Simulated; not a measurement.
# WSiH₃+ (singlet): the correlation ladder at distance W1–Si2 = 3.727 Å, def2-SVP

An exercise on one series of results from a longer session: the logs are not shown, and one member is left open.

Program: an electronic-structure code, Gaussian basis. Level of theory: def2-SVP, core rule «outside noble gas», up to 9 orbitals frozen. These are calculated values, not measurements.

The runs, in order: UHF; CCSD(T) on RHF; CCSD(T) on UHF; CISD; CCSDT(Q) on RHF; CASSCF and NEVPT2, 2 electrons in 2 orbitals; CASSCF and NEVPT2, 8 electrons in 8 orbitals.

19 further runs of the same task are left out: 1 for a known fault of the program, 14 that didn't finish, 4 set aside as unsound or not needed.

### The system

The geometry derives from a PBE0/def2-TZVP stationary point (not a proven minimum). One bond is set to the value named and the two fragments are kept rigid. No spin-orbit coupling is included. Elements past krypton take def2 core potentials.

5 atoms, charge 1, spin multiplicity 1.

Atoms are counted from 1 here; the program's logs count them from 0.

Bond lengths: W1–H3 1.670 Å, Si2–H4 1.481 Å, Si2–H5 1.489 Å. Angles: H4–Si2–H5 115.1°.

Coordinates:

```xyz
5

W     0.00640   -0.00655    0.52990
Si    0.00976    0.00503   -3.19708
H    -1.23794    1.10071    0.40482
H     0.52838    1.05336   -4.10486
H    -0.72961   -1.10031   -3.86611
```

The first run:

in.yaml reads:

```yaml
crystal:
  periodic: [false, false, false]
  atoms:
    - {symbol: W, position_ang: [0.006400, -0.006546, 0.529905]}
    - {symbol: Si, position_ang: [0.009759, 0.005030, -3.197076]}
    - {symbol: H, position_ang: [-1.237939, 1.100713, 0.404818]}
    - {symbol: H, position_ang: [0.528380, 1.053359, -4.104858]}
    - {symbol: H, position_ang: [-0.729611, -1.100306, -3.866114]}
basis:
  gaussian: {orbitals: def2-SVP}
total_charge: 1
magnetization: {spin_polarized: true, initial_magnetization: 0}
hamiltonian: {xc: hf}
output: {orbitals: {seedname: orbitals}}
```

Started as:

```console
$ dft run in.yaml --threads 1 --pin off --events-out ev --progress --plain --max-ram 2393MiB
```

Steps of the session up to this table: UHF; CCSD(T) on RHF; CCSD(T) on UHF; CISD; CCSDT(Q) on RHF; CASSCF and NEVPT2, 2 electrons in 2 orbitals; CASSCF and NEVPT2, 8 electrons in 8 orbitals.

One of the session's tables, all rows but one given; the rest of the session is left out.

It belongs to the step «Misses and costs». 

```
     method  from RCCSDT(Q) (kcal/mol)
        RHF                          ?
        UHF                    +120.72
       RMP2                     +49.20
       UMP2                     +19.79
       CISD                     +34.47
      RCCSD                     +16.31
      UCCSD                     -26.53
   RCCSD(T)                      +9.33
   UCCSD(T)                     -45.54
     RCCSDT                      +2.05
  RCCSDT(Q)                          0
CASSCF pair                    +147.45
NEVPT2 pair                     +47.31
```

Estimate the missing values for RHF.

The run gave: from RCCSDT(Q) (kcal/mol): +159.66. In the column «from RCCSDT(Q) (kcal/mol)» it is the highest.

Left out of the table: CASSCF frontier, NEVPT2 frontier (the active space lost an orbital or holds another state than full CI finds).

Caveats from the session: The determinant is far from a pure spin state, so its energy mixes those of several spin states (harmless only where they are near-degenerate, as at dissociation). The program flags RCCSD(T), UCCSD(T) as in doubt, so those rows may rest on another solution; read them beside their warnings. Warnings: restricted reference is unstable; spin contamination; coupled cluster took another determinant than the lowest; large T1 diagnostic. Restricted and unrestricted rows rest on different reference determinants; where their highest levels disagree by more than a few hundredths of an eV, they describe different states and don't form one ladder. Warnings in the runs' records: large orbital response, passed over end.

Cost: 7 timed runs behind this (inputs of 5 atoms) took 5.5 s to 2.5 min of wall time each (median 14 s), on one thread of AMD EPYC 9R45. Among them: CCSD(T)/def2-SVP (2 runs), 37 to 75 s each; CCSDT(Q)/def2-SVP, 2.5 min. This isn't a like-for-like benchmark. The hosts were shared, so the times are rough. The program was a development build.
